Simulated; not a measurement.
# Pb3Au: one candidate structure, part 2 of 2

Aim: relax Pb3Au from this start, AlF3 type (R-3c, No. 167), and see where it ends.

DFT PBE, scalar-relativistic, plane waves, PAW. Earlier steps stand in the parts before.

## (4) The relaxation

Contents of input.yaml:

```yaml
crystal:
  lattice:
    - [3.5465270241, 2.047588332, 5.4634597242]
    - [-3.5465270241, 2.047588332, 5.4634597242]
    - [0.0, -4.0951766641, 5.4634597242]
  atoms:
    - { symbol: Pb, position: [0.0246841011, 0.4753158989, 0.75] }
    - { symbol: Pb, position: [0.75, 0.0246841011, 0.4753158989] }
    - { symbol: Pb, position: [0.4753158989, 0.75, 0.0246841011] }
    - { symbol: Pb, position: [0.9753158989, 0.5246841011, 0.25] }
    - { symbol: Pb, position: [0.25, 0.9753158989, 0.5246841011] }
    - { symbol: Pb, position: [0.5246841011, 0.25, 0.9753158989] }
    - { symbol: Au, position: [0.5, 0.5, 0.5] }
    - { symbol: Au, position: [0.0, 0.0, 0.0] }
basis:
  ecutwfc: 420
kpoints:
  mp_grid: { grid: [6, 6, 6] }
hamiltonian:
  xc: pbe
scf:
  occupations: { method: gaussian, width: 0.1 }
output:
  forces: true
  stress: true
  eigenvalues: true
relax:
  adjacent_minimum: "off"
  f_tol: 0.01
  max_steps: 80
  cell: { stress_tol: 0.05 }
```

Command:

```sh
> dft run input.yaml --threads 1 --pin off --max-ram 2560MiB --backend cpu --events-out ev --progress --plain --runs-dir out
```

Output:

```text
Warning: RAYON_NUM_THREADS=1 ignored (pool sized by the plan → 1); use --threads N
Engine: dft, aarch64-unknown-linux-gnu
Pseudopotentials: kind: paw
Pseudopotential: Pb, paw, valence charge 14, recommended cutoff 420 eV (normal), Pb.paw
Pseudopotential: Au, paw, valence charge 19, recommended cutoff 420 eV (normal), Au.paw
Functional definition: PBE
  parameter kappa = 0.804
  parameter beta = 0.06672455060314922
  exchange = pbe_x(kappa = kappa, mu = beta*pi^2/3)
  correlation = pbe_c(beta = beta)
Crystal: 8 atoms, lattice volume = 238.048 Å³
Basis set: ecut = 420 eV, 4705 PW (Γ), exchange–correlation on 96×96×96 points (8 copies of the dense FFT grid, shifted against one another)
Bands: 74, of which v1, the nominal top of the filled ones, is band 61 counted from 1 (60 counted from 0)
Symmetry: 12 space group operations
Space group: R-3c (ITA 167), of the structure as read, at distance tolerance 6.2e-5 Å
k-points: 32 of 216
Non-local potential: Pb, projectors of the file, l = 0: 2, l = 1: 2, l = 2: 2, l = 3: 2
Non-local potential: Au, projectors of the file, l = 0: 3, l = 1: 2, l = 2: 2, l = 3: 1
PAW form: soft (Blöchl's): semilocal exchange-correlation on the pseudo side does not see the compensation charge
PAW one-centre angular grid: Pb, 590 points (default); XC on 64 Gauss nodes
PAW one-centre angular grid: Au, 590 points (default); XC on 64 Gauss nodes
Initial density: superposition of atomic densities (neutral atoms: chi_scale 0, normalization atom), corrected by the library's trained network
Initial wavefunctions: pseudopotential atomic-orbital guess
Functional: x = pbe(κ = 0.804, μ = 0.2195149727645171), c = pbe(β = 0.06672455060314922)
SCF iter   1: F=—  HF=-97737.044965 eV  |F-HF|=—  |Δ(HF+E_count)|=         —  Δρ=1.20e-3  dr2=3.67e-3  ethr=1.77e-3  ⟨swp⟩=7.3  Hψ=10128  notcnv=0  defer=42
preconditioner: auto → Kerker (q_TF=auto, 2.441 Å⁻¹)  [metal: Δε(μ)=0.068 eV  Ē_g=14.593 eV  σ=0.100 eV  W_gap=0.37  n_scr=58 (ndim 8)  ℏωp=24.8 eV  f_vac=0.000  D(μ)=2.71/eV (n_scr^D=14)]
SCF iter   2: F=—  HF=-97737.048296 eV  |F-HF|=—  |Δ(HF+E_count)|=   3.33e-3  Δρ=6.35e-4  dr2=9.45e-4  ethr=3.00e-6  ⟨swp⟩=2.5  Hψ=4924  notcnv=0  defer=45
SCF iter   3: F=—  HF=-97737.048634 eV  |F-HF|=—  |Δ(HF+E_count)|=   3.39e-4  Δρ=2.37e-4  dr2=1.63e-4  ethr=7.75e-7  ⟨swp⟩=2.0  Hψ=2919  notcnv=0  defer=45
SCF iter   4: F=—  HF=-97737.048682 eV  |F-HF|=—  |Δ(HF+E_count)|=   4.77e-5  Δρ=5.24e-5  dr2=1.26e-5  ethr=1.33e-7  ⟨swp⟩=2.0  Hψ=2921  notcnv=0  defer=45
SCF iter   5: F=—  HF=-97737.048525 eV  |F-HF|=—  |Δ(HF+E_count)|=   1.58e-4  Δρ=1.95e-5  dr2=1.76e-6  ethr=1.03e-8  ⟨swp⟩=2.0  Hψ=2913  notcnv=0  defer=45
SCF iter   6: F=—  HF=-97737.048525 eV  |F-HF|=—  |Δ(HF+E_count)|=   1.01e-7  Δρ=5.54e-6  dr2=1.35e-7  ethr=1.45e-9  ⟨swp⟩=2.0  Hψ=2925  notcnv=0  defer=45
SCF iter   7: F=-97737.048525 eV  HF=-97737.048525 eV  |F-HF|=8.88e-9  |Δ(HF+E_count)|=   6.87e-9  Δρ=2.60e-6  dr2=1.91e-8  ethr=8.20e-11  ⟨swp⟩=11.0  Hψ=11167  notcnv=0
SCF 1 converged in 7 iterations: F = -97737.048525 eV  dr2 = 1.91e-8
relax step   1: F+E_penalty+E_count = -97737.04852464 eV  Δ(F+E_penalty+E_count) = +0.000e0 eV  max|allowed force component| = 5.108e-2 eV/Å  Δτ_max = 0.0000 Å  P = +0.304 GPa  Ω = 238.048 Å³  (7 SCF iters, dr2 threshold 1.00e-7 eV, accepted)
Crystal: 8 atoms, lattice volume = 240.096 Å³
Basis set: ecut = 420 eV, 4717 PW (Γ), exchange–correlation on 96×96×96 points (8 copies of the dense FFT grid, shifted against one another)
Initial density: handed on by an earlier stage of this run
Initial wavefunctions: those handed on with the density
iter 1 solved again at ethr=1.53e-6 eV; its pass at ethr=3.10e-3 eV (dr2=1.87e-3 eV) is discarded
SCF iter   1: F=—  HF=-97737.054256 eV  |F-HF|=—  |Δ(HF+E_count)|=         —  Δρ=6.44e-4  dr2=1.91e-3  ethr=1.53e-6  ⟨swp⟩=2.1  Hψ=12749  notcnv=0
preconditioner: auto → Kerker (q_TF=auto, 2.437 Å⁻¹)  [metal: Δε(μ)=0.032 eV  Ē_g=14.563 eV  σ=0.100 eV  W_gap=0.18  n_scr=58 (ndim 8)  ℏωp=24.7 eV  f_vac=0.000  D(μ)=2.90/eV (n_scr^D=14)]
SCF iter   2: F=—  HF=-97737.053946 eV  |F-HF|=—  |Δ(HF+E_count)|=   3.10e-4  Δρ=3.20e-4  dr2=4.20e-4  ethr=1.53e-6  ⟨swp⟩=2.0  Hψ=2614  notcnv=0
SCF iter   3: F=—  HF=-97737.053716 eV  |F-HF|=—  |Δ(HF+E_count)|=   2.30e-4  Δρ=1.16e-4  dr2=6.50e-5  ethr=3.44e-7  ⟨swp⟩=1.9  Hψ=2480  notcnv=0
SCF iter   4: F=—  HF=-97737.053706 eV  |F-HF|=—  |Δ(HF+E_count)|=   9.72e-6  Δρ=2.94e-5  dr2=3.81e-6  ethr=5.33e-8  ⟨swp⟩=2.0  Hψ=2669  notcnv=0
SCF iter   5: F=-97737.053706 eV  HF=-97737.053706 eV  |F-HF|=1.59e-7  |Δ(HF+E_count)|=   3.27e-7  Δρ=1.06e-5  dr2=4.10e-7  ethr=4.46e-10  ⟨swp⟩=7.8  Hψ=10422  notcnv=0
SCF 2 converged in 5 iterations: F = -97737.053706 eV  dr2 = 4.10e-7
relax step   2: F+E_penalty+E_count = -97737.05370594 eV  Δ(F+E_penalty+E_count) = -5.181e-3 eV  max|allowed force component| = 1.109e-2 eV/Å  Δτ_max = 0.0121 Å  P = -0.087 GPa  Ω = 240.096 Å³  energy of the carried Pulay correction = -3.273e-4 eV  (5 SCF iters, dr2 threshold 5.45e-7 eV, accepted)
Crystal: 8 atoms, lattice volume = 239.547 Å³
iter 1 solved again at ethr=3.60e-7 eV; its pass at ethr=3.10e-3 eV (dr2=4.39e-4 eV) is discarded
SCF iter   1: F=—  HF=-97737.055085 eV  |F-HF|=—  |Δ(HF+E_count)|=         —  Δρ=1.34e-4  dr2=6.94e-5  ethr=3.60e-7  ⟨swp⟩=3.0  Hψ=11004  notcnv=0
preconditioner: auto → Kerker (q_TF=auto, 2.438 Å⁻¹)  [metal: Δε(μ)=0.052 eV  Ē_g=14.566 eV  σ=0.100 eV  W_gap=0.28  n_scr=58 (ndim 8)  ℏωp=24.7 eV  f_vac=0.000  D(μ)=2.94/eV (n_scr^D=14)]
SCF iter   2: F=—  HF=-97737.054913 eV  |F-HF|=—  |Δ(HF+E_count)|=   1.71e-4  Δρ=7.92e-5  dr2=2.10e-5  ethr=5.69e-8  ⟨swp⟩=1.9  Hψ=2446  notcnv=0
SCF iter   3: F=—  HF=-97737.054910 eV  |F-HF|=—  |Δ(HF+E_count)|=   2.99e-6  Δρ=2.43e-5  dr2=3.00e-6  ethr=1.72e-8  ⟨swp⟩=2.7  Hψ=3754  notcnv=0
SCF iter   4: F=—  HF=-97737.054910 eV  |F-HF|=—  |Δ(HF+E_count)|=   4.49e-7  Δρ=6.92e-6  dr2=1.43e-7  ethr=2.46e-9  ⟨swp⟩=2.0  Hψ=2873  notcnv=0
SCF iter   5: F=-97737.054910 eV  HF=-97737.054910 eV  |F-HF|=3.49e-10  |Δ(HF+E_count)|=   1.29e-8  Δρ=1.91e-6  dr2=1.17e-8  ethr=8.92e-11  ⟨swp⟩=7.0  Hψ=9160  notcnv=0
SCF 3 converged in 5 iterations: F = -97737.054910 eV  dr2 = 1.17e-8
relax step   3: F+E_penalty+E_count = -97737.05490982 eV  Δ(F+E_penalty+E_count) = -1.204e-3 eV  max|allowed force component| = 9.441e-3 eV/Å  Δτ_max = 0.0020 Å  P = -0.020 GPa  Ω = 239.547 Å³  energy of the carried Pulay correction = -2.399e-4 eV  (5 SCF iters, dr2 threshold 1.09e-7 eV, accepted)
Crystal: 8 atoms, lattice volume = 239.141 Å³
Basis set: ecut = 420 eV, 4687 PW (Γ), exchange–correlation on 96×96×96 points (8 copies of the dense FFT grid, shifted against one another)
iter 1 solved again at ethr=6.85e-8 eV; its pass at ethr=3.10e-3 eV (dr2=8.36e-5 eV) is discarded
SCF iter   1: F=—  HF=-97737.055749 eV  |F-HF|=—  |Δ(HF+E_count)|=         —  Δρ=2.00e-4  dr2=7.82e-5  ethr=6.85e-8  ⟨swp⟩=3.0  Hψ=12812  notcnv=0
preconditioner: auto → Kerker (q_TF=auto, 2.439 Å⁻¹)  [metal: Δε(μ)=0.036 eV  Ē_g=14.570 eV  σ=0.100 eV  W_gap=0.20  n_scr=58 (ndim 8)  ℏωp=24.7 eV  f_vac=0.000  D(μ)=3.04/eV (n_scr^D=14)]
SCF iter   2: F=—  HF=-97737.055733 eV  |F-HF|=—  |Δ(HF+E_count)|=   1.67e-5  Δρ=1.19e-4  dr2=3.27e-5  ethr=6.41e-8  ⟨swp⟩=1.0  Hψ=2368  notcnv=0
SCF iter   3: F=—  HF=-97737.055744 eV  |F-HF|=—  |Δ(HF+E_count)|=   1.18e-5  Δρ=2.41e-5  dr2=1.87e-6  ethr=2.68e-8  ⟨swp⟩=3.0  Hψ=4120  notcnv=0
SCF iter   4: F=—  HF=-97737.055588 eV  |F-HF|=—  |Δ(HF+E_count)|=   1.57e-4  Δρ=7.63e-6  dr2=2.22e-7  ethr=1.53e-9  ⟨swp⟩=2.7  Hψ=3954  notcnv=0
SCF iter   5: F=—  HF=-97737.055588 eV  |F-HF|=—  |Δ(HF+E_count)|=   1.28e-8  Δρ=2.59e-6  dr2=2.46e-8  ethr=1.82e-10  ⟨swp⟩=2.2  Hψ=3193  notcnv=0
SCF iter   6: F=-97737.055588 eV  HF=-97737.055588 eV  |F-HF|=2.62e-10  |Δ(HF+E_count)|=   2.02e-9  Δρ=8.19e-7  dr2=2.79e-9  ethr=1.91e-11  ⟨swp⟩=6.2  Hψ=8490  notcnv=0
SCF 4 converged in 6 iterations: F = -97737.055588 eV  dr2 = 2.79e-9
relax step   4: F+E_penalty+E_count = -97737.05558769 eV  Δ(F+E_penalty+E_count) = -6.779e-4 eV  max|allowed force component| = 3.390e-3 eV/Å  Δτ_max = 0.0048 Å  P = -0.008 GPa  Ω = 239.141 Å³  energy of the carried Pulay correction = -1.751e-4 eV  (6 SCF iters, dr2 threshold 2.33e-8 eV, accepted)
Initial wavefunctions: pseudopotential atomic-orbital guess (no wavefunctions were taken with the density)
iter 1 solved again at ethr=4.01e-8 eV; its pass at ethr=3.10e-3 eV (dr2=4.89e-5 eV) is discarded
SCF iter   1: F=—  HF=-97737.055778 eV  |F-HF|=—  |Δ(HF+E_count)|=         —  Δρ=7.89e-5  dr2=4.88e-7  ethr=4.01e-8  ⟨swp⟩=3.2  Hψ=17070  notcnv=0
preconditioner: auto → Kerker (q_TF=auto, 2.439 Å⁻¹)  [metal: Δε(μ)=0.037 eV  Ē_g=14.570 eV  σ=0.100 eV  W_gap=0.20  n_scr=58 (ndim 8)  ℏωp=24.7 eV  f_vac=0.000  D(μ)=3.04/eV (n_scr^D=14)]
SCF iter   2: F=—  HF=-97737.055735 eV  |F-HF|=—  |Δ(HF+E_count)|=   4.40e-5  Δρ=4.01e-5  dr2=1.27e-7  ethr=4.00e-10  ⟨swp⟩=2.1  Hψ=3152  notcnv=0
SCF iter   3: F=—  HF=-97737.055774 eV  |F-HF|=—  |Δ(HF+E_count)|=   3.91e-5  Δρ=8.29e-7  dr2=9.71e-10  ethr=1.04e-10  ⟨swp⟩=2.7  Hψ=4013  notcnv=0
SCF iter   4: F=—  HF=-97737.055774 eV  |F-HF|=—  |Δ(HF+E_count)|=   3.86e-9  Δρ=2.61e-7  dr2=1.71e-10  ethr=1.00e-12  ⟨swp⟩=8.0  Hψ=10781  notcnv=0
SCF iter   5: F=-97737.055774 eV  HF=-97737.055774 eV  |F-HF|=2.91e-11  |Δ(HF+E_count)|=  5.82e-11  Δρ=9.83e-8  dr2=4.49e-11  ethr=1.00e-12  ⟨swp⟩=4.0  Hψ=6959  notcnv=0
SCF 5 converged in 5 iterations: F = -97737.055774 eV  dr2 = 4.49e-11
relax step   5: F+E_penalty+E_count = -97737.05577362 eV  Δ(F+E_penalty+E_count) = -1.859e-4 eV  max|allowed force component| = 3.405e-3 eV/Å  Δτ_max = 0.0000 Å  P = -0.008 GPa  Ω = 239.141 Å³  stress off target by 9.57e-3 GPa  SCF on the basis re-selected at this cell (its energy is not comparable with the rows above)  (5 SCF iters)
basis re-selected at this cell: Δ(F+E_penalty+E_count) = -1.859e-4 eV, ΔP = -0.000 GPa vs the last step (what re-selecting the basis moved, of the pressure what is left beyond the Pulay correction that the steps carried, after the strain that the cell walked since its last selection, with what the two solves' SCF thresholds leave and, on support functions, any second-order correction that the steps lacked; it is no measure of the basis error at this ecutwfc). This SCF's stress stands 9.57e-3 GPa from its target on what of the cell is left free (relax.cell.stress_tol is 5.00e-2 GPa) and its largest allowed force component is 3.41e-3 eV/Å (relax.f_tol is 1.00e-2 eV/Å): within both
SCF converged after 5 iterations
Free energy (F): -97737.055774 eV
Harris-Foulkes:  -97737.055774 eV  (|F-HF|=2.91e-11)
Internal energy: -97737.040567 eV  (E = F + TS)
E sigma→0 (E₀):  -97737.048171 eV
Entropy (-TS):   -0.015206 eV (-1.901 meV/atom)
Fermi energy:    10.723004 eV
--- Per-component energies (eV) ---
  E_band       = -1017.935348
  E_kinetic    = 2942.458019
  E_local      = -11952.690868  (includes V_loc(G=0)·N_el)
  E_nonlocal   = 2244.026709
  E_hartree    = 4914.877695
  E_xc         = -1777.631074
  E_vxc        = -1341.583468  (∫ρ·V_xc dr)
  E_paw        = -81851.224715  (= ΣΔE_a)
  E_vpaw       = -2739.904462  (= ΣTr[D̂ρ^β])
  E_aug_tail   = 0.003301  (compensation charges beyond the density's cutoff)
  E_ewald      = -12256.859635
  E_smearing   = -0.015206  (= −TS)
  E_closure    = -0.000000  (closes the sum)
  Σ components = -97737.055774   (vs F -97737.055774, Δ=0.00e0)
--- Forces (eV/Å), atoms counted from 1 ---
  atom   1  Pb     0.00340525    -0.00000000     0.00000000
  atom   2  Pb    -0.00170262     0.00294903     0.00000000
  atom   3  Pb    -0.00170262    -0.00294903    -0.00000000
  atom   4  Pb    -0.00340525     0.00000000    -0.00000000
  atom   5  Pb     0.00170262    -0.00294903    -0.00000000
  atom   6  Pb     0.00170262     0.00294903     0.00000000
  atom   7  Au    -0.00000000     0.00000000    -0.00000000
  atom   8  Au    -0.00000000    -0.00000000    -0.00000000
  max |Σ_I F_I| component: 1.21e-17 eV/Å
--- Stress (GPa, compression-positive) ---
       -0.009573      -0.000000       0.000000
       -0.000000      -0.009573      -0.000000
        0.000000      -0.000000      -0.004900
  P = ⅓ Tr σ = -0.0080 GPa (-0.080 kbar)
--- Band table (eV; the first three rows and the last of 32) ---
  k-point 0: bands = ["-94.8446", "-94.8446", "-46.3130", "-46.3130", "-46.3129", "-46.3129", "-46.2202", "-46.2201", "-6.2692", "-6.2670", "-6.2670", "-6.2057", "-6.1967", "-6.1966", "-6.1966", "-6.1694", "-6.1694", "-6.1567", "-6.1455", "-6.1455", "-6.1318", "-6.1097", "-6.1027", "-6.1027", "-6.0915", "-6.0915", "-6.0368", "-6.0368", "-6.0366", "-6.0058", "-6.0058", "-6.0022", "-5.9993", "-5.9980", "-5.9980", "-5.9656", "-5.9262", "-5.9262", "-0.2095", "2.3629", "2.3629", "3.3061", "3.4170", "3.4170", "5.9421", "6.1528", "6.1528", "6.2229", "6.2229", "6.7070", "6.7070", "6.7555", "6.9454", "7.1984", "7.1984", "7.9065", "8.1522", "8.1824", "8.1824", "8.9193", "9.4568", "9.4568", "10.7026", "14.0449", "14.0449", "14.4259", "14.4259", "14.7636", "15.2907", "15.3150", "15.3150", "15.7101", "15.7101", "16.4199"]
  k-point 1: bands = ["-94.8446", "-94.8446", "-46.3130", "-46.3130", "-46.3129", "-46.3129", "-46.2202", "-46.2201", "-6.2708", "-6.2683", "-6.2546", "-6.2046", "-6.2029", "-6.1960", "-6.1932", "-6.1735", "-6.1698", "-6.1536", "-6.1495", "-6.1441", "-6.1320", "-6.1056", "-6.0985", "-6.0973", "-6.0888", "-6.0779", "-6.0450", "-6.0427", "-6.0360", "-6.0118", "-6.0063", "-6.0034", "-6.0003", "-5.9996", "-5.9981", "-5.9635", "-5.9370", "-5.9279", "-0.0858", "2.1056", "2.4112", "3.2036", "3.3401", "3.3828", "6.0654", "6.1611", "6.2167", "6.2395", "6.2586", "6.6378", "6.6715", "6.7478", "6.7676", "7.0578", "7.1060", "7.5860", "8.1229", "8.8780", "8.9416", "9.2304", "9.3438", "9.8225", "11.3039", "12.2847", "12.9565", "14.2882", "14.4584", "14.5644", "15.1418", "15.7391", "15.7796", "16.0206", "16.4050", "16.6114"]
  k-point 2: bands = ["-94.8446", "-94.8446", "-46.3129", "-46.3129", "-46.3129", "-46.3129", "-46.2201", "-46.2201", "-6.2737", "-6.2711", "-6.2291", "-6.2126", "-6.1995", "-6.1936", "-6.1827", "-6.1820", "-6.1742", "-6.1578", "-6.1440", "-6.1365", "-6.1230", "-6.1012", "-6.0940", "-6.0931", "-6.0772", "-6.0710", "-6.0574", "-6.0426", "-6.0346", "-6.0265", "-6.0146", "-6.0079", "-6.0038", "-6.0024", "-5.9944", "-5.9794", "-5.9416", "-5.9317", "0.2770", "1.5191", "2.5398", "2.8830", "3.2122", "3.3540", "6.1146", "6.2229", "6.2686", "6.4075", "6.4232", "6.4354", "6.6350", "6.6671", "6.7422", "6.9523", "7.1111", "7.5136", "8.2598", "8.7892", "9.5483", "10.3381", "10.5145", "10.6071", "11.0430", "11.9633", "11.9730", "13.2615", "13.7484", "14.1601", "15.0240", "15.2469", "15.6217", "15.6480", "16.2704", "16.4495"]
  k-point 31: bands = ["-94.8446", "-94.8446", "-46.3129", "-46.3129", "-46.3129", "-46.3129", "-46.2201", "-46.2201", "-6.2130", "-6.2130", "-6.1943", "-6.1943", "-6.1943", "-6.1943", "-6.1883", "-6.1883", "-6.1362", "-6.1362", "-6.1362", "-6.1362", "-6.1009", "-6.1009", "-6.0910", "-6.0910", "-6.0910", "-6.0910", "-6.0470", "-6.0470", "-6.0470", "-6.0470", "-6.0230", "-6.0230", "-6.0069", "-6.0069", "-6.0043", "-6.0043", "-6.0043", "-6.0043", "1.0236", "1.0236", "2.7377", "2.7377", "2.7377", "2.7377", "6.3640", "6.3640", "6.3640", "6.3640", "6.5335", "6.5335", "6.6520", "6.6520", "6.6520", "6.6520", "6.7599", "6.7599", "10.0620", "10.0620", "10.0620", "10.0620", "10.7844", "10.7844", "12.3814", "12.3814", "12.9497", "12.9497", "12.9497", "12.9497", "14.9953", "14.9953", "14.9953", "14.9953", "15.2559", "15.2559"]
--- Relaxed structure (4 steps of the walk, 4 accepted, 1 SCFs on fresh bases) ---
  F+E_penalty+E_count = -97737.05577362 eV   max|allowed force component| = 3.405e-3 eV/Å   (the final SCF, on the basis selected at the relaxed cell)
  cell:  # Å, volume = 239.1414 Å³
    - [3.5790034176592194, 2.0663385865997, 5.389394477017567]
    - [-3.5790034176592194, 2.0663385865997, 5.389394477017567]
    - [-4.2450015866935805e-34, -4.132677173248723, 5.389394476998657]
  atoms:
    - { symbol: Pb, position: [0.025442791028579825, 0.47455720897141995, 0.7499999999999998] }
    - { symbol: Pb, position: [0.75, 0.025442791028579714, 0.47455720897142] }
    - { symbol: Pb, position: [0.47455720897141995, 0.7499999999999999, 0.025442791028579825] }
    - { symbol: Pb, position: [0.9745572089714201, 0.5254427910285799, 0.24999999999999994] }
    - { symbol: Pb, position: [0.24999999999999972, 0.9745572089714201, 0.5254427910285798] }
    - { symbol: Pb, position: [0.5254427910285797, 0.24999999999999994, 0.97455720897142] }
    - { symbol: Au, position: [0.49999999999999994, 0.49999999999999994, 0.4999999999999999] }
    - { symbol: Au, position: [-3.2935474464203357e-20, -2.3646606758692976e-21, 3.530013514008544e-20] }
```

Run time: 2.3 min. Hardware: 1 thread of Arm Neoverse V2, shared host; peak memory 0.74 GiB.

The steps of the relaxation:

| step | energy from step 1 (eV/cell) | largest force component (eV/Å) | pressure (GPa) | volume (Å³) |
| --- | --- | --- | --- | --- |
| 1 | 0.0000 | 0.0511 | 0.30 | 238.05 |
| 2 | -0.0052 | 0.0111 | -0.09 | 240.10 |
| 3 | -0.0064 | 0.0094 | -0.02 | 239.55 |
| 4 | -0.0071 | 0.0034 | -0.01 | 239.14 |
| 5 | -0.0072 | 0.0034 | -0.01 | 239.14 |

Step 1 is the start. Step 5 repeats the geometry before it on a plane-wave basis chosen anew for that cell, so its energy need not be comparable with the rows above.

Lengths and angles in the start's conventional setting:

|  | before | after | change |
| --- | --- | --- | --- |
| a (Å) | 7.093 | 7.158 | +0.9 % |
| b (Å) | 7.093 | 7.158 | +0.9 % |
| c (Å) | 16.390 | 16.168 | -1.4 % |
| volume (Å³/atom) | 29.76 | 29.89 | +0.5 % |
| shortest distance (Å) | 2.935 | 2.944 | +0.3 % |
| space group (0.01 Å) | R-3c | R-3c | same |

Forces and stress were held to the start's 12 operations: a distortion of lower symmetry was not tested.

## (5) Results

The summary covers parts 1 to 2. Changes of volume or cell count from the first structure of part 1.

Formation energies count from the elements, computed with the same settings in runs not shown here.

| quantity | value |
| --- | --- |
| cell (conventional) | a = 7.158 Å, b = 7.158 Å, c = 16.168 Å, α = 90.00°, β = 90.00°, γ = 120.00° |
| space group | R-3c (No. 167) |
| volume | 29.89 Å³/atom |
| gap on the mesh | none (metal) |
| formation energy from the elements | +0.010 eV/atom |

**Reading.** The space group stayed R-3c, and from the first guess the volume went from 28.86 to 29.89 Å³/atom. Its formation energy is near zero. The runs treat Au, Pb without spin-orbit coupling.
